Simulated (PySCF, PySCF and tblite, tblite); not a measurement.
**C6H4F6: telling isomers apart by computed NMR**

Can the signals of one isomer of C6H4F6 be assigned among several candidates?

Computed with tblite 0.8.0 (tight binding) and PySCF 2.14.0 (DFT, with response routines of our own); each step states its level. Atoms count from 0 throughout.

## Step 1: The starting structure

16 atoms, charge 0, multiplicity 1; geometry from: MMFF94s geometry. This is the first candidate.

Bonds of the start (Å): C0–C1 1.51, C0–H12 1.11, C0–H13 1.10, C0–H14 1.09, C1–C2 1.36, C1–C7 1.45, C2–C3 1.48, C2–H15 1.08, C3–F4 1.36, C3–F5 1.36, C3–F6 1.35, C7–C9 1.35, C7–F8 1.35, C9–F10 1.36, C9–F11 1.35.

## Step 2: GFN2-xTB relaxation, isomer A, conformer 1

What the job is given:

```
{"job": {"xc": "GFN2-xTB", "basis": "xTB", "kind": "relax"}, "charge": 0, "multiplicity": 1}
C     -0.081800     1.397100     0.943400
C     -0.246700     0.092300     0.207600
C      0.798200    -0.568000    -0.356800
C      2.216100    -0.132000    -0.399300
F      3.004700    -1.114400    -0.901300
F      2.690900     0.138500     0.843200
F      2.397300     0.968400    -1.157300
C     -1.598100    -0.427100     0.226000
F     -2.320500    -0.171000     1.338600
C     -2.223000    -1.083900    -0.769900
F     -1.586700    -1.344800    -1.939400
F     -3.505000    -1.480300    -0.618800
H     -0.280700     1.270200     2.026000
H     -0.799400     2.135900     0.554400
H      0.903200     1.844500     0.834300
H      0.624000    -1.516600    -0.842000
```

Run with:

```bash
$ OMP_NUM_THREADS=1 python ens_run.py task.json out
```

One launch serves the whole session.

What it wrote:

```text
step      E/eV     max force
  0   -1176.38958    1.812
  1   -1176.49823    1.015
  2   -1176.55136    0.674
  3   -1176.58006    0.409
  4   -1176.58992    0.225
  5   -1176.59357    0.177
  6   -1176.59617    0.121
  7   -1176.59697    0.081
  8   -1176.59758    0.072
  9   -1176.59819    0.097
 10   -1176.59883    0.060
 11   -1176.59938    0.059
 12   -1176.59983    0.072
 13   -1176.60044    0.081
 14   -1176.60125    0.082
 15   -1176.60227    0.083
 16   -1176.60347    0.089
 17   -1176.60480    0.085
 18   -1176.60608    0.079
 19   -1176.60703    0.069
 20   -1176.60764    0.064
 21   -1176.60814    0.061
 22   -1176.60877    0.074
 23   -1176.60952    0.075
 24   -1176.61028    0.069
 25   -1176.61101    0.068
 26   -1176.61191    0.075
 27   -1176.61312    0.086
 28   -1176.61442    0.076
 29   -1176.61544    0.072
 30   -1176.61614    0.071
 31   -1176.61684    0.073
 32   -1176.61778    0.090
 33   -1176.61876    0.071
 34   -1176.61948    0.070
 35   -1176.61992    0.063
 36   -1176.62044    0.079
 37   -1176.62113    0.066
 38   -1176.62232    0.058
 39   -1176.62269    0.047
 40   -1176.62317    0.054
 41   -1176.62355    0.053
 42   -1176.62401    0.055
 43   -1176.62437    0.051
 44   -1176.62474    0.049
 45   -1176.62510    0.046
 46   -1176.62543    0.040
 47   -1176.62543    0.040
 48   -1176.62555    0.035
 49   -1176.62587    0.034
 50   -1176.62603    0.044
 51   -1176.62633    0.037
 52   -1176.62649    0.031
 53   -1176.62666    0.033
 54   -1176.62686    0.039
 55   -1176.62716    0.043
 56   -1176.62743    0.042
 57   -1176.62766    0.041
 58   -1176.62787    0.039
 59   -1176.62811    0.035
 60   -1176.62834    0.035
 61   -1176.62855    0.033
 62   -1176.62875    0.041
 63   -1176.62893    0.033
 64   -1176.62908    0.033
 65   -1176.62920    0.030
 66   -1176.62934    0.033
 67   -1176.62952    0.037
 68   -1176.62970    0.034
 69   -1176.62980    0.024
 70   -1176.62984    0.015
 71   -1176.62988    0.017
 72   -1176.62992    0.021
 73   -1176.62998    0.022
 74   -1176.63004    0.017
 75   -1176.63010    0.022
 76   -1176.63015    0.022
 77   -1176.63021    0.017
 78   -1176.63026    0.018
 79   -1176.63032    0.021
 80   -1176.63039    0.023
 81   -1176.63048    0.025
 82   -1176.63057    0.023
 83   -1176.63065    0.017
 84   -1176.63073    0.018
 85   -1176.63080    0.021
 86   -1176.63087    0.023
 87   -1176.63094    0.023
 88   -1176.63103    0.025
 89   -1176.63114    0.024
 90   -1176.63126    0.029
 91   -1176.63140    0.031
 92   -1176.63157    0.034
 93   -1176.63177    0.038
 94   -1176.63199    0.036
 95   -1176.63222    0.032
 96   -1176.63244    0.031
 97   -1176.63266    0.027
 98   -1176.63285    0.028
 99   -1176.63299    0.029
100   -1176.63291    0.079
101   -1176.63313    0.020
102   -1176.63317    0.017
103   -1176.63329    0.020
104   -1176.63334    0.020
105   -1176.63342    0.020
106   -1176.63346    0.016
107   -1176.63350    0.014
108   -1176.63353    0.017
109   -1176.63356    0.016
110   -1176.63360    0.012
111   -1176.63362    0.014
112   -1176.63364    0.013
113   -1176.63366    0.013
114   -1176.63368    0.014
115   -1176.63370    0.018
116   -1176.63373    0.015
117   -1176.63375    0.011
118   -1176.63376    0.008
119   -1176.63377    0.007
120   -1176.63378    0.007
121   -1176.63379    0.007
122   -1176.63380    0.005
123   -1176.63381    0.006
124   -1176.63381    0.007
125   -1176.63382    0.008
126   -1176.63383    0.008
127   -1176.63384    0.007
128   -1176.63385    0.005
129   -1176.63385    0.005
130   -1176.63385    0.005
131   -1176.63386    0.007
132   -1176.63388    0.011
133   -1176.63391    0.015
134   -1176.63395    0.017
135   -1176.63401    0.020
136   -1176.63408    0.023
137   -1176.63415    0.019
138   -1176.63420    0.014
139   -1176.63422    0.021
140   -1176.63424    0.016
141   -1176.63426    0.009
142   -1176.63428    0.009
143   -1176.63429    0.007
144   -1176.63430    0.008
145   -1176.63431    0.007
146   -1176.63432    0.004
147   -1176.63432    0.005
148   -1176.63433    0.006
149   -1176.63433    0.007
150   -1176.63434    0.006
151   -1176.63435    0.005
152   -1176.63435    0.005
153   -1176.63436    0.004
```

Gain 0.245 eV; displacement 0.40 Å root mean square.

## Step 3: Shieldings, isomer A, conformer 1: CAM-B3LYP/pcSseg-1

What the job is given:

```
{"job": {"xc": "CAM-B3LYP", "basis": "pcSseg-1", "kind": "nmr", "pop": true}, "charge": 0, "multiplicity": 1}
C     -0.018778     1.341424     1.051075
C     -0.235893     0.159237     0.164106
C      0.736702    -0.477292    -0.501326
C      2.175621    -0.074732    -0.435094
F      2.936809    -0.876353    -1.187172
F      2.686240    -0.125463     0.810416
F      2.398191     1.179860    -0.872358
C     -1.633281    -0.261727     0.075239
F     -2.499607     0.476646     0.797346
C     -2.179263    -1.268921    -0.616431
F     -1.518575    -2.114544    -1.386546
F     -3.467746    -1.551371    -0.617772
H     -0.370122     1.113060     2.056780
H     -0.605412     2.184116     0.686849
H      1.023075     1.633838     1.100518
H      0.564440    -1.328836    -1.137039
```

What it wrote:

```text
coarse grid: 15512 points
cycle   1  E = -829.3496104656  dE =  2.345e+00  |g| = 1.253e+00  |ddm| = 3.792e+00
cycle   2  E = -829.2304994658  dE =  1.191e-01  |g| = 1.630e+00  |ddm| = 1.739e+00
cycle   3  E = -829.6256068567  dE = -3.951e-01  |g| = 9.604e-02  |ddm| = 9.907e-01
cycle   4  E = -829.6268461685  dE = -1.239e-03  |g| = 5.115e-02  |ddm| = 1.073e-01
cycle   5  E = -829.6272859002  dE = -4.397e-04  |g| = 1.287e-02  |ddm| = 4.713e-02
cycle   6  E = -829.6273148802  dE = -2.898e-05  |g| = 3.617e-03  |ddm| = 1.265e-02
cycle   7  E = -829.6273183821  dE = -3.502e-06  |g| = 1.036e-03  |ddm| = 4.995e-03
final grid: 158360 points
cycle   8  E = -829.7405789209  dE = -4.608e-05  |g| = 6.190e-03  |ddm| = 2.825e-02
cycle   9  E = -829.7405768708  dE =  2.050e-06  |g| = 7.478e-03  |ddm| = 9.840e-03
cycle  10  E = -829.7405854227  dE = -8.552e-06  |g| = 4.681e-04  |ddm| = 4.912e-03
cycle  11  E = -829.7405854584  dE = -3.577e-08  |g| = 2.158e-04  |ddm| = 4.812e-04
cycle  12  E = -829.7405854683  dE = -9.910e-09  |g| = 5.468e-05  |ddm| = 2.096e-04
cycle  13  E = -829.7405854689  dE = -5.662e-10  |g| = 1.599e-05  |ddm| = 4.761e-05
converged SCF energy = -829.7405854689

GIAO shielding tensors (ppm)
atom      isotropic    diamagn.    paramagn.     s11        s22        s33       span
  0 C      167.747     245.013     -77.266    156.534    169.594    177.115     20.581
  1 C       32.802     261.984    -229.182    -83.670     30.693    151.384    235.054
  2 C       58.340     255.692    -197.352    -34.628     76.909    132.740    167.368
  3 C       49.915     242.726    -192.812     45.099     49.257     55.388     10.290
  4 F      250.597     471.346    -220.748    181.012    223.575    347.205    166.193
  5 F      240.277     476.062    -235.784    163.861    224.875    332.096    168.236
  6 F      240.160     476.029    -235.868    163.774    224.598    332.108    168.334
  7 C       43.643     249.597    -205.954      9.806     38.430     82.695     72.889
  8 F      373.554     471.725     -98.172    307.311    405.298    408.052    100.741
  9 C       10.175     250.727    -240.552    -49.619     27.199     52.943    102.562
 10 F      279.176     477.565    -198.388    267.295    277.848    292.386     25.090
 11 F      268.711     468.162    -199.451    260.135    271.327    274.672     14.537
 12 H       29.682      28.663       1.019     25.252     28.239     35.556     10.304
 13 H       29.681      28.666       1.015     25.248     28.245     35.552     10.304
 14 H       28.977      30.204      -1.227     23.338     29.651     33.940     10.601
 15 H       25.683      33.734      -8.050     21.123     24.552     31.375     10.253
```

It took 57 s on 1 thread of Arm Neoverse V1, shared host.

Key values: HOMO -8.68 eV, LUMO -0.77 eV; dipole 1.34 D.

## Step 4: Boltzmann average, isomer A: properties at CAM-B3LYP/pcSseg-1

What the job is given:

```
{"job": {"study": "conf", "smiles": "C/C(=C\\C(F)(F)F)C(F)=C(F)F", "search": {"seed": 1224, "n_embed": 60, "ff_keep": 14, "window": 2.5, "nmax": 4, "temps": [250, 298.15, 350], "t_ref": 298.15, "order": 0.0005}, "level": {"nmr": {"xc": "CAM-B3LYP", "basis": "pcSseg-1"}}, "kind": "conf"}, "charge": 0, "multiplicity": 1}
C     -0.018778     1.341424     1.051075
C     -0.235893     0.159237     0.164106
C      0.736702    -0.477292    -0.501326
C      2.175621    -0.074732    -0.435094
F      2.936809    -0.876353    -1.187172
F      2.686240    -0.125463     0.810416
F      2.398191     1.179860    -0.872358
C     -1.633281    -0.261727     0.075239
F     -2.499607     0.476646     0.797346
C     -2.179263    -1.268921    -0.616431
F     -1.518575    -2.114544    -1.386546
F     -3.467746    -1.551371    -0.617772
H     -0.370122     1.113060     2.056780
H     -0.605412     2.184116     0.686849
H      1.023075     1.633838     1.100518
H      0.564440    -1.328836    -1.137039
```

What it wrote:

```text
conformer  sym    E(xTB)   E(DFT)   G(298.15 K)  weight  dipole/D
    1     Cs      0.000    0.000    0.000   1.0000    1.336

mean shielding (ppm) by class
class atoms           250 K   298.15 K      350 K
  0 C  0            167.747    167.747    167.747
  1 C  1             32.803     32.803     32.803
  2 C  2              58.34      58.34      58.34
  3 C  3             49.915     49.915     49.915
  4 F  4,5,6        243.678    243.678    243.678
  5 C  7             43.644     43.644     43.644
  6 F  8            373.554    373.554    373.554
  7 C  9             10.175     10.175     10.175
  8 F  10           279.176    279.176    279.176
  9 F  11           268.711    268.711    268.711
 10 H  12,13,14      29.447     29.447     29.447
 11 H  15            25.683     25.683     25.683
```

The search (ETKDG, MMFF94s, GFN2-xTB) embedded 60 structures, kept 1 distinct ones after the force field and 1 after xTB; 1 was carried on (window 2.5 kcal/mol at the search's own energies). Energies: CAM-B3LYP/pcSseg-1 with D3(BJ).

The conformers at 298 K:

```csv
no.,group,mirror pair,ΔE xTB,ΔE DFT,ΔG,weight (%),μ (D),C0–C1–C7–F8 (°),"A, B, C (GHz)"
1,Cs,no,0.00,0.00,0.00,100.0,1.34,0,"1.66, 0.49, 0.40"
```

Energies in kcal/mol. ΔG holds xTB vibrations and rotation, symmetry numbers and mirror pairs.

Shifts against references run at the same level ($^{13}$C TMS 185.1, $^{1}$H TMS 31.78, $^{19}$F CFCl3 183.2 ppm of shielding), by class of atoms, at 298 K:

```csv
atoms,environment,average
C9,fully substituted alkene carbon,174.9
C1,fully substituted alkene carbon,152.3
C7,fully substituted alkene carbon,141.5
C3,CF3 carbon,135.2
C2,alkene CH,126.8
C0,allylic methyl carbon,17.3
H15,hydrogen on an alkene CH,6.09
"H12, H13, H14",hydrogen on an allylic methyl carbon,2.33
"F4, F5, F6",fluorine of a CF3 group,-60.5
F11,vinylic fluorine,-85.5
F10,vinylic fluorine,-96.0
F8,vinylic fluorine,-190.3
```

Effective distances for nuclear Overhauser effects, ⟨r⁻⁶⟩^(−1/6) over all pairs of two classes (Å): H12···H15 3.97.

## Step 5: GFN2-xTB relaxation, isomer B, conformer 1

What the job is given:

```
{"job": {"xc": "GFN2-xTB", "basis": "xTB", "kind": "relax"}, "charge": 0, "multiplicity": 1}
C     -1.216800    -1.089300     0.947400
C     -0.206400    -0.294600     0.156700
C      0.928700    -0.929300    -0.251400
C      2.082600    -0.368400    -1.018600
F      3.085500    -1.291500    -1.058700
F      2.599500     0.731500    -0.434400
F      1.765100    -0.068100    -2.293900
C     -0.480400     1.111300    -0.115400
F      0.348200     1.713300    -0.997700
C     -1.491400     1.853500     0.371100
F     -1.603400     3.140300    -0.028800
F     -2.388700     1.357200     1.246800
H     -0.962300    -2.144600     1.040600
H     -1.311100    -0.700500     1.966300
H     -2.208400    -1.035900     0.462100
H      1.051700    -1.976000    -0.003500
```

What it wrote:

```text
step      E/eV     max force
  0   -1176.35883    1.572
  1   -1176.44912    1.021
  2   -1176.51939    0.574
  3   -1176.54164    0.341
  4   -1176.54783    0.191
  5   -1176.55180    0.142
  6   -1176.55370    0.105
  7   -1176.55443    0.072
  8   -1176.55493    0.062
  9   -1176.55537    0.060
 10   -1176.55568    0.043
 11   -1176.55586    0.037
 12   -1176.55586    0.037
 13   -1176.55595    0.033
 14   -1176.55621    0.025
 15   -1176.55628    0.028
 16   -1176.55647    0.044
 17   -1176.55668    0.055
 18   -1176.55682    0.037
 19   -1176.55696    0.025
 20   -1176.55708    0.026
 21   -1176.55717    0.029
 22   -1176.55722    0.020
 23   -1176.55726    0.017
 24   -1176.55730    0.017
 25   -1176.55732    0.013
 26   -1176.55734    0.013
 27   -1176.55736    0.010
 28   -1176.55738    0.012
 29   -1176.55740    0.009
 30   -1176.55742    0.010
 31   -1176.55743    0.010
 32   -1176.55744    0.009
 33   -1176.55745    0.009
 34   -1176.55747    0.010
 35   -1176.55747    0.008
 36   -1176.55748    0.008
 37   -1176.55749    0.008
 38   -1176.55750    0.009
 39   -1176.55751    0.009
 40   -1176.55752    0.008
 41   -1176.55753    0.006
 42   -1176.55753    0.004
```

Gain 0.199 eV; displacement 0.05 Å root mean square.

GFN2-xTB relaxation, isomer B, conformer 2:

What the job is given:

```
{"job": {"xc": "GFN2-xTB", "basis": "xTB", "kind": "relax"}, "charge": 0, "multiplicity": 1}
C     -1.337500    -1.524100    -0.601400
C     -0.345500    -0.448900    -0.265700
C      0.871700    -0.779000     0.265600
C      2.024700     0.105100     0.588600
F      1.963800     1.325800     0.042500
F      3.178300    -0.468900     0.170300
F      2.140800     0.271400     1.932100
C     -0.791000     0.898000    -0.551300
F     -1.256100     1.085900    -1.810600
C     -0.870800     1.908200     0.317400
F     -1.357200     3.100700    -0.090600
F     -0.474500     1.746900     1.596200
H     -0.990400    -2.522500    -0.336300
H     -2.276800    -1.361900    -0.054600
H     -1.569800    -1.505700    -1.671600
H      1.082800    -1.822200     0.457900
```

What it wrote:

```text
step      E/eV     max force
  0   -1176.32752    2.386
  1   -1176.41368    1.653
  2   -1176.46692    0.685
  3   -1176.50299    0.390
  4   -1176.51389    0.263
  5   -1176.51851    0.197
  6   -1176.52124    0.220
  7   -1176.52258    0.138
  8   -1176.52343    0.079
  9   -1176.52436    0.067
 10   -1176.52521    0.103
 11   -1176.52583    0.085
 12   -1176.52626    0.047
 13   -1176.52668    0.063
 14   -1176.52719    0.079
 15   -1176.52779    0.097
 16   -1176.52840    0.081
 17   -1176.52901    0.055
 18   -1176.52954    0.069
 19   -1176.52996    0.055
 20   -1176.53030    0.044
 21   -1176.53065    0.048
 22   -1176.53109    0.070
 23   -1176.53156    0.069
 24   -1176.53199    0.056
 25   -1176.53240    0.053
 26   -1176.53285    0.088
 27   -1176.53336    0.093
 28   -1176.53380    0.060
 29   -1176.53411    0.043
 30   -1176.53437    0.050
 31   -1176.53470    0.073
 32   -1176.53512    0.071
 33   -1176.53558    0.053
 34   -1176.53603    0.051
 35   -1176.53655    0.084
 36   -1176.53714    0.098
 37   -1176.53767    0.067
 38   -1176.53800    0.039
 39   -1176.53800    0.039
 40   -1176.53812    0.036
 41   -1176.53843    0.037
 42   -1176.53851    0.025
 43   -1176.53867    0.034
 44   -1176.53879    0.033
 45   -1176.53894    0.033
 46   -1176.53905    0.029
 47   -1176.53913    0.024
 48   -1176.53921    0.024
 49   -1176.53931    0.030
 50   -1176.53940    0.026
 51   -1176.53947    0.022
 52   -1176.53953    0.022
 53   -1176.53959    0.020
 54   -1176.53965    0.021
 55   -1176.53970    0.017
 56   -1176.53976    0.021
 57   -1176.53982    0.028
 58   -1176.53989    0.031
 59   -1176.53997    0.024
 60   -1176.54002    0.016
 61   -1176.54006    0.017
 62   -1176.54009    0.013
 63   -1176.54011    0.010
 64   -1176.54012    0.009
 65   -1176.54014    0.012
 66   -1176.54016    0.014
 67   -1176.54018    0.013
 68   -1176.54021    0.012
 69   -1176.54023    0.012
 70   -1176.54025    0.011
 71   -1176.54027    0.015
 72   -1176.54030    0.015
 73   -1176.54033    0.016
 74   -1176.54035    0.016
 75   -1176.54037    0.012
 76   -1176.54039    0.013
 77   -1176.54041    0.012
 78   -1176.54042    0.011
 79   -1176.54043    0.008
 80   -1176.54044    0.008
 81   -1176.54045    0.008
 82   -1176.54046    0.005
 83   -1176.54047    0.005
 84   -1176.54047    0.005
 85   -1176.54047    0.004
```

Gain 0.213 eV; displacement 0.13 Å root mean square.

(Continued in part 2 of 3.)
